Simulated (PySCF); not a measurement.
# CsH: changing the method, part 3 of 4

PySCF 2.14.0; each run moves one setting of the base script, with the edits that it forces.

**6. ROKS**

Edit 4 changes SCF type: RKS → ROKS.

Contents of input.py:

```python
from pyscf import gto, dft

mol = gto.M(
    atom='Cs 0 0 0; H 0 0 2.525',
    basis='jorge-tzp-dkh',
    charge=0,
    spin=0,
    verbose=4,
)
mf = dft.ROKS(mol, xc='lda,vwn')
mf = mf.sfx2c1e()
mf.kernel()
mf.nuc_grad_method().kernel()
mf.dip_moment()
print('orbital energies (hartree):', mf.mo_energy[..., max(0, mol.nelec[1]-3):mol.nelec[0]+3].round(4))
```

The run is started by

```console
$ python input.py
```

The program printed:

```text
[... 20 set-up lines left out, the same as in an earlier log ...]
******** <class 'pyscf.x2c.sfx2c1e.sfX2C1eROKS'> ********
method = sfX2C1eROKS
[... 12 set-up lines left out, the same as in an earlier log ...]
num. doubly occ = 28  num. singly occ = 0
[... 21 set-up lines left out, the same as in an earlier log ...]
init E= -7773.54864068553
  HOMO = -0.262252552485094  LUMO = -0.09997349034226  gap/eV = 4.41584
cycle= 1 E= -7775.53520848614  delta_E= -1.99  |g|= 0.398  |ddm|= 2.12
  HOMO = -0.0460941446053624  LUMO = 0.0201567247159891  gap/eV = 1.80278
cycle= 2 E= -7775.1689394188  delta_E= 0.366  |g|= 0.561  |ddm|= 1.94
  HOMO = -0.186813345725632  LUMO = -0.0452867408481392  gap/eV = 3.85114
cycle= 3 E= -7775.5523985532  delta_E= -0.383  |g|= 0.23  |ddm|= 1.93
  HOMO = -0.139469859903123  LUMO = -0.0457520010983767  gap/eV = 2.55019
cycle= 4 E= -7775.57703591215  delta_E= -0.0246  |g|= 0.0881  |ddm|= 0.336
  HOMO = -0.113457031720986  LUMO = -0.0420484519920796  gap/eV = 1.94313
cycle= 5 E= -7775.58269003848  delta_E= -0.00565  |g|= 0.0267  |ddm|= 0.208
  HOMO = -0.11261107486159  LUMO = -0.0442978825067448  gap/eV = 1.85890
cycle= 6 E= -7775.58295903648  delta_E= -0.000269  |g|= 0.00825  |ddm|= 0.0438
  HOMO = -0.110709048008468  LUMO = -0.0445659369251676  gap/eV = 1.79985
cycle= 7 E= -7775.58301616075  delta_E= -5.71e-05  |g|= 0.00262  |ddm|= 0.0313
  HOMO = -0.111572177209434  LUMO = -0.0449402246361599  gap/eV = 1.81315
cycle= 8 E= -7775.5830208366  delta_E= -4.68e-06  |g|= 0.000759  |ddm|= 0.00845
  HOMO = -0.11144741887696  LUMO = -0.0449622230128255  gap/eV = 1.80915
cycle= 9 E= -7775.58302136914  delta_E= -5.33e-07  |g|= 9.04e-05  |ddm|= 0.00196
  HOMO = -0.111432262742257  LUMO = -0.0449614786854484  gap/eV = 1.80876
cycle= 10 E= -7775.58302137595  delta_E= -6.8e-09  |g|= 1.2e-05  |ddm|= 0.000236
  HOMO = -0.111429395929938  LUMO = -0.0449605213741742  gap/eV = 1.80871
cycle= 11 E= -7775.58302137608  delta_E= -1.36e-10  |g|= 1.47e-06  |ddm|= 2.72e-05
  HOMO = -0.111428200864829  LUMO = -0.0449601287673174  gap/eV = 1.80869
Extra cycle  E= -7775.58302137607  delta_E= 1.27e-11  |g|= 3.44e-06  |ddm|= 1.23e-05
converged SCF energy = -7775.58302137607

******** <class 'pyscf.grad.roks.Gradients'> for <class 'pyscf.x2c.sfx2c1e.sfX2C1eROKS'> ********
unit = Eh/Bohr
grid_response = False
--------------- sfX2C1eROKS gradients ---------------
         x                y                z
0 Cs    -0.0000000000     0.0000000000    -0.0037721323
1 H     0.0000000000    -0.0000000000     0.0037794249
----------------------------------------------
Dipole moment(X, Y, Z, Debye): -0.00000,  0.00000, -7.41100
orbital energies (hartree): [-0.4928 -0.4859 -0.1114 -0.045   0.023   0.1856]
```

Run time: 9 s. Hardware: 1 thread, shared host.

This run: E(SCF) = -7775.583021 Eh (no change), 11 cycles, μ = 7.41 D, gradient on the second atom 0.0038 Eh/bohr.

**7. CASCI (RHF)**

Edit 5 changes step after the SCF: gradient → casci; SCF type: RKS → RHF; functional: lda,vwn → none (Hartree–Fock); active space: none → 2 electrons in 4 orbitals.

Contents of input.py:

```python
from pyscf import gto, scf, mcscf

mol = gto.M(
    atom='Cs 0 0 0; H 0 0 2.525',
    basis='jorge-tzp-dkh',
    charge=0,
    spin=0,
    verbose=4,
)
mf = scf.RHF(mol)
mf = mf.sfx2c1e()
mf.kernel()
mc = mcscf.CASCI(mf, 4, 2)
mc.kernel()
mc.analyze()
mf.dip_moment()
print('orbital energies (hartree):', mf.mo_energy[..., max(0, mol.nelec[1]-3):mol.nelec[0]+3].round(4))
```

The run is started by

```console
$ python input.py
```

The program printed:

```text
[... 40 set-up lines left out, the same as in an earlier log ...]
init E= -7777.38995739088
  HOMO = -0.254948692339672  LUMO = -0.052412380791127  gap/eV = 5.51129
cycle= 1 E= -7779.58311881414  delta_E= -2.19  |g|= 0.242  |ddm|= 2.09
  HOMO = -0.171992455231833  LUMO = 0.0153458354609173  gap/eV = 5.09773
cycle= 2 E= -7779.60312542548  delta_E= -0.02  |g|= 0.0684  |ddm|= 0.664
  HOMO = -0.212244476441259  LUMO = 0.0148799098757388  gap/eV = 6.18037
cycle= 3 E= -7779.60422349452  delta_E= -0.0011  |g|= 0.0114  |ddm|= 0.168
  HOMO = -0.216480037860001  LUMO = 0.014958150370044  gap/eV = 6.29775
cycle= 4 E= -7779.60431513125  delta_E= -9.16e-05  |g|= 0.00289  |ddm|= 0.0412
  HOMO = -0.215673853658704  LUMO = 0.0150442777892597  gap/eV = 6.27816
cycle= 5 E= -7779.6043295157  delta_E= -1.44e-05  |g|= 0.000681  |ddm|= 0.0179
  HOMO = -0.215256358577276  LUMO = 0.0150506553752843  gap/eV = 6.26697
cycle= 6 E= -7779.60433055999  delta_E= -1.04e-06  |g|= 0.000108  |ddm|= 0.00527
  HOMO = -0.215222305387339  LUMO = 0.0150484423557864  gap/eV = 6.26599
cycle= 7 E= -7779.60433058132  delta_E= -2.13e-08  |g|= 2.03e-05  |ddm|= 0.00097
  HOMO = -0.215217541051241  LUMO = 0.0150474718703699  gap/eV = 6.26583
cycle= 8 E= -7779.60433058192  delta_E= -6.05e-10  |g|= 4.12e-06  |ddm|= 0.000208
  HOMO = -0.215218790499779  LUMO = 0.0150473132974445  gap/eV = 6.26586
Extra cycle  E= -7779.60433058193  delta_E= -1e-11  |g|= 1.28e-06  |ddm|= 2.79e-05
converged SCF energy = -7779.60433058193

******** <class 'pyscf.mcscf.casci.CASCI'> ********
CAS (1e+1e, 4o), ncore = 27, nvir = 34
natorb = False
canonicalization = True
sorting_mo_energy = False
******** <class 'pyscf.fci.direct_spin1.FCISolver'> ********
max. cycles = 200
conv_tol = 1e-08
davidson only = False
linear dependence = 1e-12
level shift = 0.001
max iter space = 12
nroots = 1
pspace_size = 400
spin = None
Density matrix diagonal elements [1.99550072e+00 3.32586423e-03 1.17271105e-03 7.01457611e-07]
CASCI converged
CASCI E = -7779.60508889301  E(CI) = -0.876928202549607  S^2 = 0.0000000
Natural occ [1.99644500e+00 3.54507309e-03 9.22434226e-06 7.01457611e-07]
Natural orbital (expansion on meta-Lowdin AOs) in CAS space
               #1        #2        #3        #4
0 Cs 1s         -0.00001  -0.00001   0.00000  -0.00000
0 Cs 2s          0.00006   0.00011  -0.00000  -0.00000
0 Cs 3s         -0.00013  -0.00023   0.00013  -0.00000
0 Cs 4s         -0.00044  -0.00048   0.00083   0.00000
0 Cs 5s         -0.00907  -0.01122  -0.00605   0.00000
0 Cs 6s         -0.39388  -0.90460   0.06264  -0.00000
0 Cs 7s         -0.02488  -0.02734  -0.59541  -0.00000
0 Cs 8s          0.00984   0.03897   0.69519   0.00000
0 Cs 9s          0.00078  -0.02114  -0.38883  -0.00000
0 Cs 2px         0.00000   0.00000  -0.00000   0.00000
0 Cs 2py         0.00000   0.00000   0.00000  -0.00000
0 Cs 2pz        -0.00063   0.00041   0.00011   0.00000
0 Cs 3px        -0.00000  -0.00000  -0.00000  -0.00000
0 Cs 3py         0.00000   0.00000  -0.00000  -0.00000
0 Cs 3pz        -0.00059   0.00038   0.00011   0.00000
0 Cs 4px         0.00000  -0.00000   0.00000  -0.00000
0 Cs 4py        -0.00000   0.00000   0.00000  -0.00000
0 Cs 4pz         0.00432  -0.00280  -0.00079  -0.00000
0 Cs 5px        -0.00000   0.00000  -0.00000  -0.00000
0 Cs 5py         0.00000  -0.00000   0.00000   0.00000
0 Cs 5pz        -0.03894   0.02006   0.00729   0.00000
0 Cs 6px         0.00000  -0.00000  -0.00000   0.00000
0 Cs 6py        -0.00000   0.00000   0.00000   0.00000
0 Cs 6pz         0.03030  -0.03774  -0.04567  -0.00000
0 Cs 3dxy       -0.00000   0.00000   0.00000  -0.00098
0 Cs 3dyz        0.00000   0.00000   0.00000  -0.00000
0 Cs 3dz^2      -0.00016   0.00011   0.00003   0.00000
0 Cs 3dxz        0.00000  -0.00000   0.00000   0.00000
0 Cs 3dx2-y2     0.00000  -0.00000  -0.00000   0.00030
0 Cs 4dxy       -0.00000  -0.00000   0.00000  -0.00362
0 Cs 4dyz        0.00000  -0.00000   0.00000  -0.00000
0 Cs 4dz^2      -0.00109   0.00085   0.00029   0.00000
0 Cs 4dxz       -0.00000   0.00000  -0.00000   0.00000
0 Cs 4dx2-y2     0.00000  -0.00000  -0.00000   0.00111
0 Cs 5dxy        0.00000   0.00000   0.00000  -0.73357
0 Cs 5dyz       -0.00000  -0.00000  -0.00000  -0.00000
0 Cs 5dz^2      -0.08525   0.06087   0.03515   0.00000
0 Cs 5dxz        0.00000   0.00000   0.00000   0.00000
0 Cs 5dx2-y2    -0.00000  -0.00000  -0.00000   0.22533
0 Cs 6dxy       -0.00000  -0.00000  -0.00000   0.61256
0 Cs 6dyz        0.00000   0.00000   0.00000   0.00000
0 Cs 6dz^2       0.07167  -0.05154  -0.02676  -0.00000
0 Cs 6dxz       -0.00000  -0.00000  -0.00000  -0.00000
0 Cs 6dx2-y2     0.00000   0.00000   0.00000  -0.18816
0 Cs 4f-3        0.00000  -0.00000  -0.00000   0.00000
0 Cs 4f-2       -0.00000  -0.00000   0.00000  -0.02006
0 Cs 4f-1       -0.00000  -0.00000  -0.00000  -0.00000
0 Cs 4f+0        0.01830  -0.00372  -0.00800  -0.00000
0 Cs 4f+1       -0.00000   0.00000   0.00000   0.00000
0 Cs 4f+2        0.00000  -0.00000  -0.00000   0.00616
0 Cs 4f+3        0.00000   0.00000   0.00000  -0.00000
1 H 1s           0.88647  -0.33517   0.01419   0.00000
1 H 2s          -0.18748   0.23015   0.01877  -0.00000
1 H 3s          -0.08084   0.07143   0.00538   0.00000
1 H 2px         -0.00000  -0.00000  -0.00000  -0.00000
1 H 2py         -0.00000   0.00000   0.00000   0.00000
1 H 2pz         -0.03624   0.01496  -0.03164   0.00000
1 H 3px         -0.00000  -0.00000  -0.00000  -0.00000
1 H 3py         -0.00000   0.00000   0.00000   0.00000
1 H 3pz         -0.00628  -0.00283  -0.03603  -0.00000
1 H 3dxy        -0.00000  -0.00000  -0.00000   0.00200
1 H 3dyz        -0.00000  -0.00000  -0.00000  -0.00000
1 H 3dz^2        0.00256   0.00084   0.00224  -0.00000
1 H 3dxz        -0.00000   0.00000   0.00000   0.00000
1 H 3dx2-y2     -0.00000  -0.00000   0.00000  -0.00061
<mo_coeff-mcscf|mo_coeff-hf>  1      1        1.00000000
<mo_coeff-mcscf|mo_coeff-hf>  2      2        1.00000000
<mo_coeff-mcscf|mo_coeff-hf>  3      3        1.00000000
<mo_coeff-mcscf|mo_coeff-hf>  4      4        0.99373752
<mo_coeff-mcscf|mo_coeff-hf>  5      5        0.99373752
<mo_coeff-mcscf|mo_coeff-hf>  6      6        1.00000000
<mo_coeff-mcscf|mo_coeff-hf>  7      7        1.00000000
<mo_coeff-mcscf|mo_coeff-hf>  8      8        0.99890475
<mo_coeff-mcscf|mo_coeff-hf>  9      9        0.99890475
<mo_coeff-mcscf|mo_coeff-hf>  10     10       1.00000000
<mo_coeff-mcscf|mo_coeff-hf>  11     11       0.99999801
<mo_coeff-mcscf|mo_coeff-hf>  12     12       0.99999801
<mo_coeff-mcscf|mo_coeff-hf>  13     13       0.86124493
<mo_coeff-mcscf|mo_coeff-hf>  13     14      -0.50819009
<mo_coeff-mcscf|mo_coeff-hf>  14     13       0.50819009
<mo_coeff-mcscf|mo_coeff-hf>  14     14       0.86124493
<mo_coeff-mcscf|mo_coeff-hf>  15     15       0.99999999
<mo_coeff-mcscf|mo_coeff-hf>  16     16       0.99930615
<mo_coeff-mcscf|mo_coeff-hf>  17     17       0.99930615
<mo_coeff-mcscf|mo_coeff-hf>  18     18       0.99999999
<mo_coeff-mcscf|mo_coeff-hf>  19     19       0.89665779
<mo_coeff-mcscf|mo_coeff-hf>  19     20      -0.44272431
<mo_coeff-mcscf|mo_coeff-hf>  20     19       0.44272431
<mo_coeff-mcscf|mo_coeff-hf>  20     20       0.89665779
<mo_coeff-mcscf|mo_coeff-hf>  21     21       0.99999999
<mo_coeff-mcscf|mo_coeff-hf>  22     22       0.99981939
<mo_coeff-mcscf|mo_coeff-hf>  23     23       0.99981939
<mo_coeff-mcscf|mo_coeff-hf>  24     24       0.99999879
<mo_coeff-mcscf|mo_coeff-hf>  25     25       0.99996248
<mo_coeff-mcscf|mo_coeff-hf>  26     26       0.99996248
<mo_coeff-mcscf|mo_coeff-hf>  27     27       0.99999879
<mo_coeff-mcscf|mo_coeff-hf>  28     28       1.00000000
<mo_coeff-mcscf|mo_coeff-hf>  29     29       1.00000000
<mo_coeff-mcscf|mo_coeff-hf>  30     30       1.00000000
<mo_coeff-mcscf|mo_coeff-hf>  31     31       1.00000000
<mo_coeff-mcscf|mo_coeff-hf>  32     32       0.99999954
<mo_coeff-mcscf|mo_coeff-hf>  33     33       0.99971270
<mo_coeff-mcscf|mo_coeff-hf>  34     34       0.99971270
<mo_coeff-mcscf|mo_coeff-hf>  35     35       0.99997749
<mo_coeff-mcscf|mo_coeff-hf>  36     36       0.99998091
<mo_coeff-mcscf|mo_coeff-hf>  37     37       0.99990695
<mo_coeff-mcscf|mo_coeff-hf>  38     38       0.99990695
<mo_coeff-mcscf|mo_coeff-hf>  39     39       0.99957485
<mo_coeff-mcscf|mo_coeff-hf>  40     40       0.99959572
<mo_coeff-mcscf|mo_coeff-hf>  41     41       0.99799230
<mo_coeff-mcscf|mo_coeff-hf>  42     42       0.99799230
<mo_coeff-mcscf|mo_coeff-hf>  43     43       0.99996777
<mo_coeff-mcscf|mo_coeff-hf>  44     44       0.99958660
<mo_coeff-mcscf|mo_coeff-hf>  45     45       0.99958660
<mo_coeff-mcscf|mo_coeff-hf>  46     46       0.96874670
<mo_coeff-mcscf|mo_coeff-hf>  47     47       0.96874626
<mo_coeff-mcscf|mo_coeff-hf>  48     48       0.99993368
<mo_coeff-mcscf|mo_coeff-hf>  49     49       0.99993368
<mo_coeff-mcscf|mo_coeff-hf>  50     50       0.99998225
<mo_coeff-mcscf|mo_coeff-hf>  51     51       0.99997814
<mo_coeff-mcscf|mo_coeff-hf>  52     52       0.99997814
<mo_coeff-mcscf|mo_coeff-hf>  53     53       0.99999932
<mo_coeff-mcscf|mo_coeff-hf>  54     54       0.99999931
<mo_coeff-mcscf|mo_coeff-hf>  55     55       0.99992131
<mo_coeff-mcscf|mo_coeff-hf>  56     56       0.99992131
<mo_coeff-mcscf|mo_coeff-hf>  57     57       0.99640356
<mo_coeff-mcscf|mo_coeff-hf>  58     58       0.99640356
<mo_coeff-mcscf|mo_coeff-hf>  59     59       0.99999399
<mo_coeff-mcscf|mo_coeff-hf>  60     60       0.79920706
<mo_coeff-mcscf|mo_coeff-hf>  60     61      -0.60105579
<mo_coeff-mcscf|mo_coeff-hf>  61     60       0.60105579
<mo_coeff-mcscf|mo_coeff-hf>  61     61       0.79920706
<mo_coeff-mcscf|mo_coeff-hf>  62     62       0.99991508
<mo_coeff-mcscf|mo_coeff-hf>  63     63       0.99991508
<mo_coeff-mcscf|mo_coeff-hf>  64     64       0.99999405
<mo_coeff-mcscf|mo_coeff-hf>  65     65       1.00000000
** Largest CI components **
  [alpha occ-orbitals] [beta occ-orbitals]            CI coefficient
  [0]                  [0]                             0.998617600575
 ** Mulliken pop on meta-lowdin orthogonal AOs  **
 ** Mulliken pop  **
pop of  0 Cs 1s           1.99999
pop of  0 Cs 2s           1.99995
pop of  0 Cs 3s           1.99999
pop of  0 Cs 4s           1.99975
pop of  0 Cs 5s           1.99933
pop of  0 Cs 6s           0.31302
pop of  0 Cs 7s           0.00178
pop of  0 Cs 8s           0.00027
pop of  0 Cs 9s           0.00023
pop of  0 Cs 2px          2.00000
pop of  0 Cs 2py          2.00000
pop of  0 Cs 2pz          2.00000
pop of  0 Cs 3px          2.00000
pop of  0 Cs 3py          2.00000
pop of  0 Cs 3pz          2.00000
pop of  0 Cs 4px          1.99994
pop of  0 Cs 4py          1.99994
pop of  0 Cs 4pz          1.99993
pop of  0 Cs 5px          1.99886
pop of  0 Cs 5py          1.99886
pop of  0 Cs 5pz          1.99503
pop of  0 Cs 6px          0.00035
pop of  0 Cs 6py          0.00035
pop of  0 Cs 6pz          0.00220
pop of  0 Cs 3dxy         1.99999
pop of  0 Cs 3dyz         1.99999
pop of  0 Cs 3dz^2        1.99999
pop of  0 Cs 3dxz         1.99999
pop of  0 Cs 3dx2-y2      1.99999
pop of  0 Cs 4dxy         1.99960
pop of  0 Cs 4dyz         1.99961
pop of  0 Cs 4dz^2        1.99961
pop of  0 Cs 4dxz         1.99961
pop of  0 Cs 4dx2-y2      1.99960
pop of  0 Cs 5dxy         0.00007
pop of  0 Cs 5dyz         0.00054
pop of  0 Cs 5dz^2        0.01565
pop of  0 Cs 5dxz         0.00054
pop of  0 Cs 5dx2-y2      0.00007
pop of  0 Cs 6dxy         0.00034
pop of  0 Cs 6dyz         0.00062
pop of  0 Cs 6dz^2        0.01131
pop of  0 Cs 6dxz         0.00062
pop of  0 Cs 6dx2-y2      0.00034
pop of  0 Cs 4f-3         0.00000
pop of  0 Cs 4f-2         0.00000
pop of  0 Cs 4f-1         0.00006
pop of  0 Cs 4f+0         0.00071
pop of  0 Cs 4f+1         0.00006
pop of  0 Cs 4f+2         0.00000
pop of  0 Cs 4f+3         0.00000
pop of  1 H 1s            1.57460
pop of  1 H 2s            0.07039
pop of  1 H 3s            0.01308
pop of  1 H 2px           0.00001
pop of  1 H 2py           0.00001
pop of  1 H 2pz           0.00292
pop of  1 H 3px           0.00001
pop of  1 H 3py           0.00001
pop of  1 H 3pz           0.00024
pop of  1 H 3dxy          0.00000
pop of  1 H 3dyz          0.00000
pop of  1 H 3dz^2         0.00003
pop of  1 H 3dxz          0.00000
pop of  1 H 3dx2-y2       0.00000
 ** Mulliken atomic charges  **
charge of    0Cs =      0.66131
charge of    1H =     -0.66131
Mulliken spin population analysis on meta-Lowdin AOs:
 ** Mulliken pop on meta-lowdin orthogonal AOs  **
 ** Mulliken pop  **
pop of  0 Cs 1s           0.00000
pop of  0 Cs 2s           0.00000
pop of  0 Cs 3s           0.00000
pop of  0 Cs 4s          -0.00000
pop of  0 Cs 5s          -0.00000
pop of  0 Cs 6s          -0.00000
pop of  0 Cs 7s           0.00000
pop of  0 Cs 8s           0.00000
pop of  0 Cs 9s          -0.00000
pop of  0 Cs 2px         -0.00000
pop of  0 Cs 2py         -0.00000
pop of  0 Cs 2pz          0.00000
pop of  0 Cs 3px         -0.00000
pop of  0 Cs 3py         -0.00000
pop of  0 Cs 3pz          0.00000
pop of  0 Cs 4px          0.00000
pop of  0 Cs 4py         -0.00000
pop of  0 Cs 4pz          0.00000
pop of  0 Cs 5px         -0.00000
pop of  0 Cs 5py         -0.00000
pop of  0 Cs 5pz         -0.00000
pop of  0 Cs 6px         -0.00000
pop of  0 Cs 6py         -0.00000
pop of  0 Cs 6pz         -0.00000
pop of  0 Cs 3dxy         0.00000
pop of  0 Cs 3dyz        -0.00000
pop of  0 Cs 3dz^2        0.00000
pop of  0 Cs 3dxz         0.00000
pop of  0 Cs 3dx2-y2     -0.00000
pop of  0 Cs 4dxy         0.00000
pop of  0 Cs 4dyz        -0.00000
pop of  0 Cs 4dz^2       -0.00000
pop of  0 Cs 4dxz        -0.00000
pop of  0 Cs 4dx2-y2      0.00000
pop of  0 Cs 5dxy        -0.00000
pop of  0 Cs 5dyz         0.00000
pop of  0 Cs 5dz^2        0.00000
pop of  0 Cs 5dxz         0.00000
pop of  0 Cs 5dx2-y2     -0.00000
pop of  0 Cs 6dxy         0.00000
pop of  0 Cs 6dyz         0.00000
pop of  0 Cs 6dz^2        0.00000
pop of  0 Cs 6dxz         0.00000
pop of  0 Cs 6dx2-y2      0.00000
pop of  0 Cs 4f-3         0.00000
pop of  0 Cs 4f-2         0.00000
pop of  0 Cs 4f-1         0.00000
pop of  0 Cs 4f+0        -0.00000
pop of  0 Cs 4f+1         0.00000
pop of  0 Cs 4f+2         0.00000
pop of  0 Cs 4f+3        -0.00000
pop of  1 H 1s           -0.00000
pop of  1 H 2s           -0.00000
pop of  1 H 3s           -0.00000
pop of  1 H 2px           0.00000
pop of  1 H 2py           0.00000
pop of  1 H 2pz           0.00000
pop of  1 H 3px           0.00000
pop of  1 H 3py           0.00000
pop of  1 H 3pz           0.00000
pop of  1 H 3dxy          0.00000
pop of  1 H 3dyz         -0.00000
pop of  1 H 3dz^2         0.00000
pop of  1 H 3dxz          0.00000
pop of  1 H 3dx2-y2      -0.00000
 ** Mulliken atomic charges  **
charge of    0Cs =     55.00000
charge of    1H =      1.00000
spop of 0 Cs 1s         0.00000
spop of 0 Cs 2s         0.00000
spop of 0 Cs 3s         0.00000
spop of 0 Cs 4s        -0.00000
spop of 0 Cs 5s        -0.00000
spop of 0 Cs 6s        -0.00000
spop of 0 Cs 7s         0.00000
spop of 0 Cs 8s         0.00000
spop of 0 Cs 9s        -0.00000
spop of 0 Cs 2px       -0.00000
spop of 0 Cs 2py       -0.00000
spop of 0 Cs 2pz        0.00000
spop of 0 Cs 3px       -0.00000
spop of 0 Cs 3py       -0.00000
spop of 0 Cs 3pz        0.00000
spop of 0 Cs 4px        0.00000
spop of 0 Cs 4py       -0.00000
spop of 0 Cs 4pz        0.00000
spop of 0 Cs 5px       -0.00000
spop of 0 Cs 5py       -0.00000
spop of 0 Cs 5pz       -0.00000
spop of 0 Cs 6px       -0.00000
spop of 0 Cs 6py       -0.00000
spop of 0 Cs 6pz       -0.00000
spop of 0 Cs 3dxy       0.00000
spop of 0 Cs 3dyz      -0.00000
spop of 0 Cs 3dz^2      0.00000
spop of 0 Cs 3dxz       0.00000
spop of 0 Cs 3dx2-y2   -0.00000
spop of 0 Cs 4dxy       0.00000
spop of 0 Cs 4dyz      -0.00000
spop of 0 Cs 4dz^2     -0.00000
spop of 0 Cs 4dxz      -0.00000
spop of 0 Cs 4dx2-y2    0.00000
spop of 0 Cs 5dxy      -0.00000
spop of 0 Cs 5dyz       0.00000
spop of 0 Cs 5dz^2      0.00000
spop of 0 Cs 5dxz       0.00000
spop of 0 Cs 5dx2-y2   -0.00000
spop of 0 Cs 6dxy       0.00000
spop of 0 Cs 6dyz       0.00000
spop of 0 Cs 6dz^2      0.00000
spop of 0 Cs 6dxz       0.00000
spop of 0 Cs 6dx2-y2    0.00000
spop of 0 Cs 4f-3       0.00000
spop of 0 Cs 4f-2       0.00000
spop of 0 Cs 4f-1       0.00000
spop of 0 Cs 4f+0      -0.00000
spop of 0 Cs 4f+1       0.00000
spop of 0 Cs 4f+2       0.00000
spop of 0 Cs 4f+3      -0.00000
spop of 1 H 1s         -0.00000
spop of 1 H 2s         -0.00000
spop of 1 H 3s         -0.00000
spop of 1 H 2px         0.00000
spop of 1 H 2py         0.00000
spop of 1 H 2pz         0.00000
spop of 1 H 3px         0.00000
spop of 1 H 3py         0.00000
spop of 1 H 3pz         0.00000
spop of 1 H 3dxy        0.00000
spop of 1 H 3dyz       -0.00000
spop of 1 H 3dz^2       0.00000
spop of 1 H 3dxz        0.00000
spop of 1 H 3dx2-y2    -0.00000
Mulliken atomic spins:
spin of  0Cs =      0.00000
spin of  1H =      0.00000
Dipole moment(X, Y, Z, Debye): -0.00000,  0.00000, -9.31452
orbital energies (hartree): [-0.6695 -0.6625 -0.2152  0.015   0.0921  0.4032]
```


Outcome: E(SCF) = -7779.604331 Eh, 8 cycles, E(CAS) − E(SCF) = -0.00076 Eh, μ = 9.31 D (of the SCF density).

Natural occupations of the active orbitals: 2.00, 0.00, 0.00, 0.00. All lie within 0.1 of a whole number.

(Part 3 of 4 ends here.)
